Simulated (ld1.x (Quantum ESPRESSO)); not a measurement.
**Os: generating and testing a PAW potential**

Aim: build the potential from the settings below, then test how well it stands in for the atom: other configurations, scattering, ghost states and the plane-wave cutoff that it needs.

Method: ld1.x (Quantum ESPRESSO) 7.5, PBEsol, scalar-relativistic.

## Step 1: The design

Typed settings, in words:

```
element                 : osmium (Os, Z = 76)
type                    : PAW
frozen core             : [Kr] 4d10 4f14 5s2
valence charge          : 14
reference configuration : 5p6 5d6 6s2 6p0
partial waves           : 6s (bound): rcut 1.95, rcutus 2.50 bohr; 6s channel at 0.6 Ry: rcut 1.95, rcutus 2.50 bohr; 5p (bound): rcut 2.05, rcutus 2.35 bohr; 6p (bound, empty): rcut 2.05, rcutus 2.35 bohr; 5d (bound): rcut 1.70, rcutus 1.95 bohr; 5d channel at -0.05 Ry: rcut 1.70, rcutus 1.95 bohr
local potential         : all-electron potential smoothed inside 1.45 bohr (lloc = -2)
core correction         : Bessel-smoothed model core inside 0.95 bohr
augmentation charge     : PSQ, inside the norm-conserving radii
```

The outer shells as boxes (Hund's rule for the drawing; the calculation is spin-unpolarised):

```
[Kr] core
4d [↑↓][↑↓][↑↓][↑↓][↑↓]
4f [↑↓][↑↓][↑↓][↑↓][↑↓][↑↓][↑↓]
5s [↑↓]
5p [↑↓][↑↓][↑↓]
5d [↑↓][↑ ][↑ ][↑ ][↑ ]
6s [↑↓]
6p [  ][  ][  ]
```

An earlier all-electron run gives the scale for the radii.

All-electron outer shells of the reference configuration (PBEsol, scalar-relativistic, ld1.x):

```json
{"shell": "5s", "level (eV)": "-91.60", "outermost node (bohr)": "0.51", "outermost maximum (bohr)": "0.91"}
{"shell": "4f", "level (eV)": "-52.02", "outermost node (bohr)": "–", "outermost maximum (bohr)": "0.40"}
{"shell": "5p", "level (eV)": "-50.86", "outermost node (bohr)": "0.55", "outermost maximum (bohr)": "1.03"}
{"shell": "5d", "level (eV)": "-6.29", "outermost node (bohr)": "0.60", "outermost maximum (bohr)": "1.36"}
{"shell": "6s", "level (eV)": "-6.19", "outermost node (bohr)": "1.20", "outermost maximum (bohr)": "2.48"}
{"shell": "6p", "level (eV)": "-1.23", "outermost node (bohr)": "1.44", "outermost maximum (bohr)": "3.51"}
```

## Step 2: Generation

File Os.in:

```
 &input
   title='Os', zed=76., rel=1, dft='PBESOL', iswitch=3,
   config='[Xe] 4f14 5d6 6s2 6p0',
   nld=3, rlderiv=2.70, eminld=-6.0, emaxld=5.0, deld=0.02
 /
 &inputp
   pseudotype=3, lpaw=.true., tm=.true., lloc=-2, rcloc=1.45,
   nlcc=.true., new_core_ps=.true., rcore=0.95,
   which_augfun='PSQ', rmatch_augfun_nc=.true.,
   file_pseudopw='Os.UPF', file_wfcaegen='ae.wfc', file_wfcncgen='nc.wfc', file_beta='beta', file_chi='chi', file_wfcusgen='us.wfc'
 /
6
6S  1  0   2.00   0.00  1.95  2.50  0.0
6S  1  0   0.00   0.60  1.95  2.50  0.0
5P  2  1   6.00   0.00  2.05  2.35  0.0
6P  3  1   0.00   0.00  2.05  2.35  0.0
5D  3  2   6.00   0.00  1.70  1.95  0.0
5D  3  2   0.00  -0.05  1.70  1.95  0.0
 &test
   configts(1)='5p6 5d6 6s2 6p0'
 /
```

Launch:

```
$ ld1.x < Os.in > Os.out
```

What the program wrote to Os.out (without the banner and most projector matrices):

```text
     Program LD1 v.7.5
     --------------------------- All-electron run ----------------------------

     Os
     scalar relativistic calculation

     atomic number is 76.00
     dft =PBESOL   lsd =0 sic =0 latt =0  beta=0.20 tr2=1.0E-14
     Exchange-correlation= PBESOL
                           (   1   4  10   8   0   0   0)
     mesh =1275 r(mesh) =  98.91557 a.u. xmin = -7.00 dx = 0.01250
     1 Ry =  13.60569312 eV, c = 137.03599908

     n l     nl                  e(Ry)          e(Ha)          e(eV)
     1 0     1S 1( 2.00)     -5428.1758     -2714.0879    -73854.0935
     2 0     2S 1( 2.00)      -945.3856      -472.6928    -12862.6268
     2 1     2P 1( 6.00)      -823.2099      -411.6050    -11200.3415
     3 0     3S 1( 2.00)      -219.9895      -109.9948     -2993.1102
     3 1     3P 1( 6.00)      -184.1242       -92.0621     -2505.1369
     4 0     4S 1( 2.00)       -46.4009       -23.2004      -631.3158
     4 1     4P 1( 6.00)       -34.6380       -17.3190      -471.2743
     3 2     3D 1(10.00)      -144.0654       -72.0327     -1960.1092
     5 0     5S 1( 2.00)        -6.7323        -3.3662       -91.5981
     5 1     5P 1( 6.00)        -3.7382        -1.8691       -50.8611
     4 2     4D 1(10.00)       -20.0430       -10.0215      -272.6991
     4 3     4F 1(14.00)        -3.8235        -1.9118       -52.0217
     5 2     5D 1( 6.00)        -0.4620        -0.2310        -6.2855
     6 0     6S 1( 2.00)        -0.4548        -0.2274        -6.1873
     6 1     6P 1( 0.00)        -0.0906        -0.0453        -1.2329

     final scf error:  2.9E-16 reached in  29 iterations

     Etot =  -34497.821360 Ry,  -17248.910680 Ha, -469366.770842 eV

     Ekin =   38242.691081 Ry,   19121.345541 Ha,  520318.319048 eV
     Encl =  -85517.352213 Ry,  -42758.676107 Ha,-1163522.850902 eV
     Eh   =   13443.271206 Ry,    6721.635603 Ha,  182905.022594 eV
     Exc  =    -666.431434 Ry,    -333.215717 Ha,   -9067.261582 eV

     normalization and overlap integrals

     s(1S/1S) =  1.000000  <r> =   0.0177  <r2> =    0.0004  r(max) =   0.0110
     s(2S/2S) =  1.000000  <r> =   0.0749  <r2> =    0.0066  r(max) =   0.0636
     s(2P/2P) =  1.000000  <r> =   0.0673  <r2> =    0.0055  r(max) =   0.0520
     s(3S/3S) =  1.000000  <r> =   0.1939  <r2> =    0.0430  r(max) =   0.1794
     s(3P/3P) =  1.000000  <r> =   0.1946  <r2> =    0.0439  r(max) =   0.1772
     s(4S/4S) =  1.000000  <r> =   0.4319  <r2> =    0.2106  r(max) =   0.4042
     s(4P/4P) =  1.000000  <r> =   0.4596  <r2> =    0.2402  r(max) =   0.4250
     s(3D/3D) =  1.000000  <r> =   0.1762  <r2> =    0.0364  r(max) =   0.1450
     s(5S/5S) =  1.000000  <r> =   1.0056  <r2> =    1.1355  r(max) =   0.9110
     s(5P/5P) =  1.000000  <r> =   1.1694  <r2> =    1.5497  r(max) =   1.0323
     s(4D/4D) =  1.000000  <r> =   0.4891  <r2> =    0.2769  r(max) =   0.4357
     s(4F/4F) =  1.000000  <r> =   0.5566  <r2> =    0.3823  r(max) =   0.4042
     s(5D/5D) =  1.000000  <r> =   1.8164  <r2> =    3.9945  r(max) =   1.3590
     s(6S/6S) =  1.000000  <r> =   2.9655  <r2> =   10.0668  r(max) =   2.4763
     s(6P/6P) =  1.000000  <r> =   4.6432  <r2> =   25.6773  r(max) =   3.5140

     ------------------------ End of All-electron run ------------------------

     --------------------- Generating PAW atomic setup --------------------

      Generating local potential from pseudized AE potential:
      Matching radius rcloc =   1.4500
      Enforcing V''(0)=0 (lloc=-2)

      Local pseudo, rcloc= 1.447 Estimated cut-off energy=    15.28 Ry

      Computing core charge for nlcc:

       r > 0.96 : true rho core
      Core charge pseudized with two Bessel functions
      Integrated core pseudo-charge :  19.50
      Wfc-us  6S rcutus= 2.507  Estimated cut-off energy=     7.10 Ry
      Wfc-us  6S rcutus= 2.507  Estimated cut-off energy=     8.88 Ry
      Wfc-us  5P rcutus= 2.326  Estimated cut-off energy=    16.51 Ry
      Wfc-us  6P rcutus= 2.326  Estimated cut-off energy=    12.55 Ry
      Wfc-us  5D rcutus= 1.953  Estimated cut-off energy=    30.23 Ry
      Wfc-us  5D rcutus= 1.953  Estimated cut-off energy=    31.83 Ry

     Required augmentation: PSQ   radius:    2.500000

     Q pseudized with Bessel functions
     Expected ecutrho=     135.4953 due to l1=  2   l2=  2

     Estimated PAW energy = -773.975682 Ryd

     The PAW screened D coefficients
     1.21942     1.21021     0.00000     0.00000     0.00000     0.00000
     1.21021     1.20704     0.00000     0.00000     0.00000     0.00000
     0.00000     0.00000    -2.23449    -0.37473     0.00000     0.00000
     0.00000     0.00000    -0.37473     0.06390     0.00000     0.00000
     0.00000     0.00000     0.00000     0.00000    -0.09720    -0.05715
     0.00000     0.00000     0.00000     0.00000    -0.05715    -0.03185

     The PAW descreened D coefficients (US)
     0.93267     0.85323     0.00000     0.00000     0.00000     0.00000
     0.85323     0.78102     0.00000     0.00000     0.00000     0.00000
     0.00000     0.00000     3.84098     1.17221     0.00000     0.00000
     0.00000     0.00000     1.17221     0.37635     0.00000     0.00000
     0.00000     0.00000     0.00000     0.00000     0.83135     0.57753
     0.00000     0.00000     0.00000     0.00000     0.57753     0.40258

     ------------------- End of pseudopotential generation -------------------

     [... the all-electron block is printed once more ...]


     Computing logarithmic derivative in   2.68595
     Computing logarithmic derivative in   2.68595
     Computing the partial wave expansion
     R is outside the sphere for l=    0 j= 0.00
     R is outside the sphere for l=    0 j= 0.00
     R is outside the sphere for l=    1 j= 0.00
     R is outside the sphere for l=    1 j= 0.00
     R is outside the sphere for l=    2 j= 0.00
     R is outside the sphere for l=    2 j= 0.00

     ---------------------- Testing the pseudopotential ----------------------

     Os
     scalar relativistic calculation

     atomic number is 76.00   valence charge is 14.00
     dft = SLA  PW   PSX  PSC   lsd =0 sic =0 latt =0  beta=0.20 tr2=1.0E-14
     mesh =1275 r(mesh) =  98.91557 xmin = -7.00 dx = 0.01250

     n l     nl             e AE (Ry)        e PS (Ry)    De AE-PS (Ry)
     2 1     5P   1( 6.00)       -3.73822       -3.73823        0.00000
     3 2     5D   1( 6.00)       -0.46198       -0.46198        0.00000
     1 0     6S   1( 2.00)       -0.45476       -0.45476        0.00000
     3 1     6P   1( 0.00)       -0.09062       -0.09062       -0.00000

     eps = 5.3E-17  iter =  4

     Etot =  -34497.821360 Ry,  -17248.910680 Ha, -469366.770842 eV
     Etotps =  -773.975693 Ry,    -386.987846 Ha,  -10530.475760 eV

     Ekin =     249.933765 Ry,     124.966882 Ha,    3400.522104 eV
     Encl =    -465.301062 Ry,    -232.650531 Ha,   -6330.743466 eV
     Ehrt =     107.823036 Ry,      53.911518 Ha,    1467.007140 eV
     Ecxc =    -666.431431 Ry,    -333.215716 Ha,   -9067.261538 eV
     (Ecc =     -55.599148 Ry,     -27.799574 Ha,    -756.464943 eV)

     ---------------------- End of pseudopotential test ----------------------
```

Wall time 2.9 s (1 thread of Neoverse-V2, shared host). This counts the later configuration tests of the new file too.

All-electron and pseudo partial waves u(r) = r·R(r), from the program's wave files:

```
r (bohr)    6s AE   6s PS    5d AE   5d PS
   0.125  -0.1235  0.0356   0.2369  0.0025
   0.250   0.0873  0.0717  -0.1705  0.0192
   0.375   0.1823  0.1085  -0.3694  0.0612
   0.500  -0.0085  0.1463  -0.2211  0.1333
   0.625  -0.2098  0.1853   0.0538  0.2336
   0.750  -0.3054  0.2257   0.3193  0.3534
   0.875  -0.2938  0.2671   0.5267  0.4794
   1.000  -0.2089  0.3096   0.6686  0.5967
   1.125  -0.0858  0.3526   0.7538  0.6922
   1.250   0.0496  0.3955   0.7949  0.7569
   1.375   0.1807  0.4379   0.8041  0.7880
   1.500   0.2982  0.4788   0.7914  0.7885
   1.625   0.3983  0.5174   0.7644  0.7660
   1.750   0.4798  0.5530   0.7287  0.7299
   1.875   0.5436  0.5845   0.6882  0.6883
   2.000   0.5911  0.6113   0.6454  0.6454
   2.125   0.6244  0.6326   0.6023  0.6023
   2.250   0.6454  0.6478   0.5599  0.5599
   2.375   0.6562  0.6565   0.5190  0.5190
   2.500   0.6584  0.6584   0.4799  0.4799
   2.625   0.6535  0.6535   0.4431  0.4431
   2.750   0.6430  0.6430   0.4084  0.4084
   2.875   0.6281  0.6281   0.3760  0.3760
   3.000   0.6096  0.6096   0.3459  0.3459
   3.125   0.5885  0.5885   0.3179  0.3179
   3.250   0.5654  0.5654   0.2919  0.2919
```

[end of part 1 of 2]
